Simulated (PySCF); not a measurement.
# C₆H₈ClF: a tour of settings, part 3 of 3

PySCF 2.14.0. Atoms count from 0. The steps go on from the part before.

## (6) Spin-spin couplings: KT2/IGLO-II

The job: settings as JSON, then the geometry in Å.

```
{"job": {"kind": "j", "xc": "KT2", "basis": "IGLO-II"}, "charge": 0, "multiplicity": 1}
C      2.422389     0.673579     0.132663
C      1.539194    -0.272069    -0.124431
C      0.346549    -0.573708     0.736762
C     -0.924715    -0.377388    -0.044113
C     -1.710124    -1.361713    -0.450896
C     -1.231457     1.056824    -0.348466
F     -2.200116     1.201962    -1.286412
Cl    -1.801986     1.880960     1.147957
H      2.344581     1.301017     1.005866
H      3.265503     0.856219    -0.511423
H      1.633054    -0.890784    -1.007394
H      0.396153    -1.610507     1.074945
H      0.345506     0.082350     1.609592
H     -1.477301    -2.389380    -0.233410
H     -2.605885    -1.176781    -1.018032
H     -0.348944     1.608365    -0.694621
```

Level: KT2/IGLO-II indirect spin-spin coupling, non-relativistic, gas phase.

What it wrote:

```text
coarse grid: 14192 points
cycle   1  E = -802.2959832634  dE =  8.044e-01  |g| = 8.099e-01  |ddm| = 3.250e+00
cycle   2  E = -802.0576644882  dE =  2.383e-01  |g| = 1.423e+00  |ddm| = 1.670e+00
cycle   3  E = -802.4072617936  dE = -3.496e-01  |g| = 2.471e-01  |ddm| = 1.201e+00
cycle   4  E = -802.4197022199  dE = -1.244e-02  |g| = 8.053e-02  |ddm| = 2.560e-01
cycle   5  E = -802.4208932530  dE = -1.191e-03  |g| = 4.770e-02  |ddm| = 9.078e-02
cycle   6  E = -802.4214322192  dE = -5.390e-04  |g| = 8.594e-03  |ddm| = 3.612e-02
cycle   7  E = -802.4214483088  dE = -1.609e-05  |g| = 3.601e-03  |ddm| = 9.258e-03
cycle   8  E = -802.4214509835  dE = -2.675e-06  |g| = 1.428e-03  |ddm| = 3.335e-03
final grid: 133576 points
cycle   9  E = -802.3996866991  dE = -6.803e-04  |g| = 4.263e-02  |ddm| = 6.531e-02
cycle  10  E = -802.3990884121  dE =  5.983e-04  |g| = 6.968e-02  |ddm| = 7.333e-02
cycle  11  E = -802.3999010313  dE = -8.126e-04  |g| = 1.238e-02  |ddm| = 5.596e-02
cycle  12  E = -802.3999248467  dE = -2.382e-05  |g| = 5.787e-03  |ddm| = 1.245e-02
cycle  13  E = -802.3999336295  dE = -8.783e-06  |g| = 1.172e-03  |ddm| = 4.737e-03
cycle  14  E = -802.3999339622  dE = -3.327e-07  |g| = 2.808e-04  |ddm| = 1.194e-03
cycle  15  E = -802.3999339765  dE = -1.429e-08  |g| = 1.613e-04  |ddm| = 3.666e-04
cycle  16  E = -802.3999339833  dE = -6.843e-09  |g| = 3.861e-05  |ddm| = 1.358e-04
cycle  17  E = -802.3999339837  dE = -3.731e-10  |g| = 8.073e-06  |ddm| = 3.720e-05
converged SCF energy = -802.3999339837

Indirect spin-spin couplings (Hz)
  i      j    bonds     total        FC       PSO       DSO        SD
  0 C    1 C    1     59.640    67.660    -8.174     0.154         -
  0 C    2 C    2      0.970     1.339    -0.342    -0.027         -
  0 C    3 C    3      2.455     2.424     0.054    -0.024         -
  0 C    4 C    4      0.191     0.186     0.067    -0.063         -
  0 C    8 H    1    149.714   148.823     0.223     0.668         -
  0 C    9 H    1    151.949   151.068     0.268     0.613         -
  0 C   10 H    2      3.270     4.841    -1.054    -0.517         -
  0 C   11 H    3      5.102     5.232     0.235    -0.364         -
  0 C   12 H    3      7.194     7.484    -0.383     0.093         -
  0 C   14 H    5      0.293     0.315     0.234    -0.256         -
  0 C   15 H    5      0.296     0.216    -0.268     0.348         -
  1 C    2 C    1     26.357    27.268    -1.153     0.242         -
  1 C    3 C    2     -3.138    -2.938    -0.280     0.081         -
  1 C    4 C    3      1.485     1.435     0.073    -0.023         -
  1 C    5 C    3      0.555     0.545    -0.066     0.076         -
  1 C    6 F    4      0.240     0.143     0.207    -0.103    -0.007
  1 C    8 H    2     -1.160     0.590    -1.276    -0.474         -
  1 C    9 H    2      0.659     2.321    -1.153    -0.509         -
  1 C   10 H    1    151.130   150.323    -0.112     0.918         -
  1 C   11 H    2     -6.536    -6.485    -0.010    -0.041         -
  1 C   12 H    2     -5.523    -5.270    -0.218    -0.034         -
  1 C   13 H    4     -2.018    -1.991     0.020    -0.047         -
  1 C   14 H    4     -2.048    -2.038     0.222    -0.232         -
  1 C   15 H    4     -0.380    -0.549    -0.308     0.476         -
  2 C    3 C    1     30.473    31.355    -1.179     0.297         -
  2 C    4 C    2      2.139     2.464    -0.309    -0.015         -
  2 C    5 C    2      8.333     8.362    -0.118     0.088         -
  2 C    6 F    3     -2.381    -2.709    -0.147    -0.254     0.730
  2 C    8 H    3      8.450     8.580    -0.200     0.070         -
  2 C    9 H    3     13.617    13.725     0.326    -0.434         -
  2 C   10 H    2      5.153     5.298    -0.007    -0.138         -
  2 C   11 H    1    126.024   124.538     0.473     1.014         -
  2 C   12 H    1    124.536   123.106     0.340     1.090         -
  2 C   13 H    3      6.703     6.809    -0.183     0.077         -
  2 C   14 H    3     11.082    11.176     0.322    -0.417         -
  2 C   15 H    3      1.308     1.259    -0.183     0.232         -
  3 C    4 C    1     65.558    73.321    -7.999     0.236         -
  3 C    5 C    1     38.948    40.459    -1.884     0.373         -
  3 C    6 F    2      3.913     5.763    -3.093     0.102     1.141
  3 C    8 H    4     -1.624    -1.601     0.039    -0.062         -
  3 C    9 H    4     -1.505    -1.498     0.194    -0.201         -
  3 C   10 H    3      1.889     1.817    -0.120     0.191         -
  3 C   11 H    2     -5.684    -5.462    -0.304     0.083         -
  3 C   12 H    2     -6.588    -6.609    -0.129     0.151         -
  3 C   13 H    2      1.141     2.790    -1.343    -0.305         -
  3 C   14 H    2     -1.799    -0.113    -1.406    -0.280         -
  3 C   15 H    2      2.068     2.181    -0.270     0.157         -
  4 C    5 C    2      1.413     1.279     0.113     0.021         -
  4 C    6 F    3      6.595     7.668    -1.307     0.086     0.148
  4 C    8 H    5      0.284     0.301     0.220    -0.238         -
  4 C    9 H    5      0.447     0.464     0.210    -0.226         -
  4 C   10 H    4     -0.263    -0.260    -0.042     0.039         -
  4 C   11 H    3      6.278     6.549    -0.371     0.099         -
  4 C   12 H    3      4.989     5.084     0.256    -0.352         -
  4 C   13 H    1    155.095   154.252     0.106     0.737         -
  4 C   14 H    1    154.770   153.988    -0.004     0.787         -
  4 C   15 H    3      2.870     2.894     0.360    -0.384         -
  5 C    6 F    1   -377.797  -376.823   -12.324     1.062    10.288
  5 C   10 H    4     -0.354    -0.368    -0.048     0.062         -
  5 C   11 H    3     10.509    10.482     0.296    -0.269         -
  5 C   12 H    3      3.694     3.590    -0.241     0.345         -
  5 C   13 H    3     11.702    11.708     0.358    -0.364         -
  5 C   14 H    3      6.163     6.165    -0.121     0.119         -
  5 C   15 H    1    182.349   181.942    -1.115     1.522         -
  6 F    8 H    6     -0.197    -0.042     0.406    -0.611     0.051
  6 F   10 H    5      0.337     0.097     0.663    -0.350    -0.072
  6 F   11 H    4      5.132     5.406     0.924    -1.298     0.101
  6 F   12 H    4     -3.290    -2.485     0.311    -1.139     0.023
  6 F   13 H    4      4.709     4.719     1.306    -1.291    -0.026
  6 F   14 H    4      2.457     2.913    -1.937     1.473     0.008
  6 F   15 H    2     52.202    53.261     2.889    -0.507    -3.441
  8 H    9 H    2     -3.120    -3.167     3.434    -3.386         -
  8 H   10 H    3     18.140    18.740     2.596    -3.196         -
  8 H   11 H    4     -3.325    -3.185     0.908    -1.048         -
  8 H   12 H    4     -0.699    -0.851    -1.766     1.918         -
  9 H   10 H    3     10.901    11.382     0.127    -0.607         -
  9 H   11 H    4     -3.025    -2.871     1.408    -1.562         -
  9 H   12 H    4     -0.580    -0.417     1.345    -1.509         -
 10 H   11 H    3      4.195     4.228     0.309    -0.343         -
 10 H   12 H    3     11.401    11.563     2.458    -2.620         -
 10 H   13 H    5      0.166     0.158    -0.308     0.316         -
 10 H   15 H    5      0.184     0.090    -0.389     0.483         -
 11 H   12 H    2    -14.961   -15.044     1.833    -1.751         -
 11 H   13 H    4     -0.757    -0.869    -1.656     1.769         -
 11 H   14 H    4     -0.214    -0.060     1.330    -1.484         -
 11 H   15 H    4     -0.637    -0.593     1.405    -1.449         -
 12 H   13 H    4     -2.169    -2.060     1.016    -1.125         -
 12 H   14 H    4     -1.309    -1.159     1.440    -1.589         -
 12 H   15 H    4     -0.408    -0.513    -0.613     0.717         -
 13 H   14 H    2     -4.187    -4.283     3.225    -3.129         -
 13 H   15 H    4     -0.884    -0.748     1.509    -1.645         -
 14 H   15 H    4     -1.736    -1.577     1.311    -1.470         -
```

Wall time 75 s (1 thread of Arm Neoverse N1, shared host); peak memory 0.78 GiB.

Key values: J(C5,F6) -377.8 Hz, J(C5,H15) 182.3 Hz, J(C4,H13) 155.1 Hz.

## (7) Comparing the runs: NMR shifts

Shifts (ppm) of some atoms, chosen among heavy atoms and hydrogens apart, with basis size and wall time:

```csv
run,C3,C1,C0,C4,H8,H13,F6,functions,time
WP04/IGLO-II,151.8,142.6,121.0,117.9,5.19,5.17,-155.6,237,52 s
wB97X-D/pcSseg-0,155.5,149.6,133.8,130.6,5.94,5.97,-178.2,92,35 s
```

## (8) Side by side: spin-spin couplings

Couplings (Hz), with basis size and wall time:

```csv
run,C5–F6,C5–H15,C4–H14,C4–H13,C0–H9,C1–H10,C0–H8,functions,time
PBE0/IGLO-II,-328.8,173.5,149.3,148.6,146.2,145.9,144.2,237,99 s
KT2/IGLO-II,-377.8,182.3,154.8,155.1,151.9,151.1,149.7,237,75 s
```

## (9) What came out

The summary covers parts 1 to 3.

```
                                    quantity                                               value
       ¹³C shifts against TMS (WP04/IGLO-II)         151.8, 142.6, 121.0, 117.9, 114.5, 43.7 ppm
        ¹H shifts against TMS (WP04/IGLO-II)  6.69, 5.68, 5.51, 5.19, 5.17, 5.05, 3.10, 2.98 ppm
     ¹⁹F shifts against CFCl3 (WP04/IGLO-II)                                          -155.6 ppm
             shieldings of Cl (WP04/IGLO-II)                                       Cl7 634.5 ppm
largest coupling of the table (PBE0/IGLO-II)                            ¹J(C,F) C5–F6, -328.8 Hz
                    range of the shift of F6                                -178.2 to -155.6 ppm
     range of J(C5,F6), mean over like pairs                                 -377.8 to -328.8 Hz
               property runs in this session     5, of which 0 failed and 1 gave unsound results
```

In words: Single values in the summary come from the first sound run of each kind (WP04/IGLO-II; PBE0/IGLO-II), which need not be the best level. At WP04/IGLO-II: The widest tensor belongs to Cl7: span 695 ppm, with a paramagnetic part of -518 ppm. Of the pairs tabulated at PBE0/IGLO-II, C5–F6 couples most strongly (-328.8 Hz; Fermi contact -331.4 Hz). Couplings across rotatable bonds belong to this one conformer; where others are populated, the observed values are averages. Among the atoms with a shift in every run: Across the 2 runs the shift of F6 moves most, between -178.2 (wB97X-D/pcSseg-0) and -155.6 ppm (WP04/IGLO-II). The coupling C5–F6, as a mean over pairs of its kind, runs from -377.8 Hz (KT2/IGLO-II) to -328.8 Hz (PBE0/IGLO-II).
